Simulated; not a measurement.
**AlBr2 (SMILES [Br][Al][Br]) at UB3LYP/6-31G(d) (spherical functions)**

Aim: the electronic atomisation energy of AlBr2 at UB3LYP/6-31G* (spherical functions), from 3 runs. 

The results are computed with an electronic-structure code.

14 further runs of the same task are left out: 14 set aside as unsound or not needed. Runs told in other sessions of the task aren't counted.

## (1) The molecule

AlBr2 has 3 atoms, charge 0, and is taken as a doublet. SMILES: `[Br][Al][Br]`. Geometry: relaxed at PBE0-D4/def2-TZVP.

Bond lengths: Br1–Al2 2.266 Å, Al2–Br3 2.266 Å. Angles: Br1–Al2–Br3 119.1°.

## (2) The energy at UB3LYP/6-31G(d) (spherical functions)

Input file in.yaml:

```yaml
crystal:
  periodic: [false, false, false]
  atoms:
    - {symbol: Br, position_ang: [0.607000, 1.799800, 0.519400]}
    - {symbol: Al, position_ang: [0.569000, -0.451900, 0.265200]}
    - {symbol: Br, position_ang: [-1.186900, -1.412700, -0.797800]}
basis:
  gaussian:
    orbitals: 6-31G_st_-spherical.json
magnetization:
  spin_polarized: true
  initial_magnetization: 1
hamiltonian:
  xc: {name: B3LYP}
accuracy: high
output: {orbitals: {seedname: orbitals}}
```

The basis set 6-31G* is read from a file made from the Basis Set Exchange's data (not shown).

The run is started by

```bash
dft run in.yaml --threads 1 --pin off --max-ram 2610MiB --events-out events.jsonl --progress --plain --runs-dir runs
```

Output:

```text
Warning: RAYON_NUM_THREADS=1 ignored (pool sized by the plan → 1); use --threads N
Functional definition: B3LYP
  name "B3LYP"
  parameter a0 = 0.2
  parameter ax = 0.72
  parameter ac = 0.81
  exchange = (1 - a0 - ax)*slater_x + ax*b88_x + a0*exact_x
  correlation = (1 - ac)*vwn_rpa_c + ac*lyp_c
1428 factors; integrals over basis functions are off by at most 1.5e-8 eV
mean field evaluation 1: about -146676.1638 eV, gradient 9.3e0 eV
mean field evaluation 2: about -146675.9380 eV, gradient 1.2e1 eV
mean field evaluation 4: about -146676.9142 eV, gradient 3.2e-1 eV
mean field evaluation 8: about -146676.9601 eV, gradient 2.1e-2 eV
mean field evaluation 16: about -146676.9601 eV, gradient 4.0e-6 eV
mean field -146676.96006483 eV, -5390.2788611681 hartree, gradient 2.2e-8 eV, S^2 0.751899; 0 other end points of the search recorded, 0 dependent functions left out
reference -146676.96009602 eV, -5390.2788623142 hartree; 42, 41 occupied and 40, 41 virtual orbitals, 1428 factors
Total energy: -146676.96009602 eV, -5390.2788623142 hartree
```

Wall time 14 s (1 thread of Arm Neoverse V2, shared host); peak memory 0.42 GiB.

## (3) The Al atom at the same level

Input file input.yaml:

```yaml
crystal:
  periodic: [false, false, false]
  atoms:
    - {symbol: Al, position_ang: [0.000000, 0.000000, 0.000000]}
basis:
  gaussian: {orbitals: 6-31G_st_-spherical.json}
magnetization: {spin_polarized: true, initial_magnetization: 1}
hamiltonian: {xc: {name: B3LYP}}
accuracy: high
```

The basis set 6-31G* is read from a file made from the Basis Set Exchange's data (not shown).

The run is started by

```bash
dft run input.yaml --threads 1 --pin off --max-ram 2610MiB --events-out events.jsonl --progress --plain --runs-dir runs
```

Output:

```text
Warning: RAYON_NUM_THREADS=1 ignored (pool sized by the plan → 1); use --threads N
Functional definition: B3LYP
  name "B3LYP"
  parameter a0 = 0.2
  parameter ax = 0.72
  parameter ac = 0.81
  exchange = (1 - a0 - ax)*slater_x + ax*b88_x + a0*exact_x
  correlation = (1 - ac)*vwn_rpa_c + ac*lyp_c
140 factors; integrals over basis functions are off by at most 3.7e-9 eV
mean field evaluation 1: about -6595.0986 eV, gradient 1.4e0 eV
mean field evaluation 2: about -6595.1270 eV, gradient 3.0e-1 eV
mean field evaluation 4: about -6595.1290 eV, gradient 8.2e-2 eV
mean field evaluation 8: about -6595.1290 eV, gradient 6.5e-5 eV
mean field evaluation 16: about -6595.1305 eV, gradient 6.3e-2 eV
mean field -6595.12904725 eV, -242.3665221476 hartree, gradient 8.4e-8 eV, S^2 0.752145; 1 other end points of the search recorded, 0 dependent functions left out
reference -6595.12906861 eV, -242.3665229324 hartree; 7, 6 occupied and 11, 12 virtual orbitals, 140 factors
Total energy: -6595.12906861 eV, -242.3665229324 hartree
```

Run time: 1 s. Hardware: 1 thread of Arm Neoverse V2, shared host.

## (4) The Br atom, same level

Input file run.yaml:

```yaml
crystal:
  periodic: [false, false, false]
  atoms:
    - symbol: Br
      position_ang: [0.000000, 0.000000, 0.000000]
basis:
  gaussian:
    orbitals: 6-31G_st_-spherical.json
magnetization:
  spin_polarized: true
  initial_magnetization: 1
hamiltonian:
  xc: {name: B3LYP}
accuracy: high
```

The basis set 6-31G* is read from a file made from the Basis Set Exchange's data (not shown).

Run the same way, it converges to -2573.83095 Eh (log not shown).

## (5) Outcome

Level: UB3LYP/6-31G* (spherical functions).

| quantity | value |
| --- | --- |
| molecule: total energy | -5390.27886 Eh |
| molecule: HOMO energy (highest over α and β) | -6.36 eV |
| molecule: LUMO energy (lowest over α and β) | -3.80 eV |
| molecule: ⟨S²⟩ | 0.752 |
| Al atom: total energy | -242.36652 Eh |
| Al atom: ⟨S²⟩ | 0.752 |
| Br atom: total energy | -2573.83095 Eh |
| Br atom: ⟨S²⟩ | 0.751 |
| electronic atomisation energy | 6.815 eV |

What this shows: Taking the molecule apart into free atoms costs 6.82 eV (157 kcal/mol), before zero-point energy and without spin-orbit coupling.
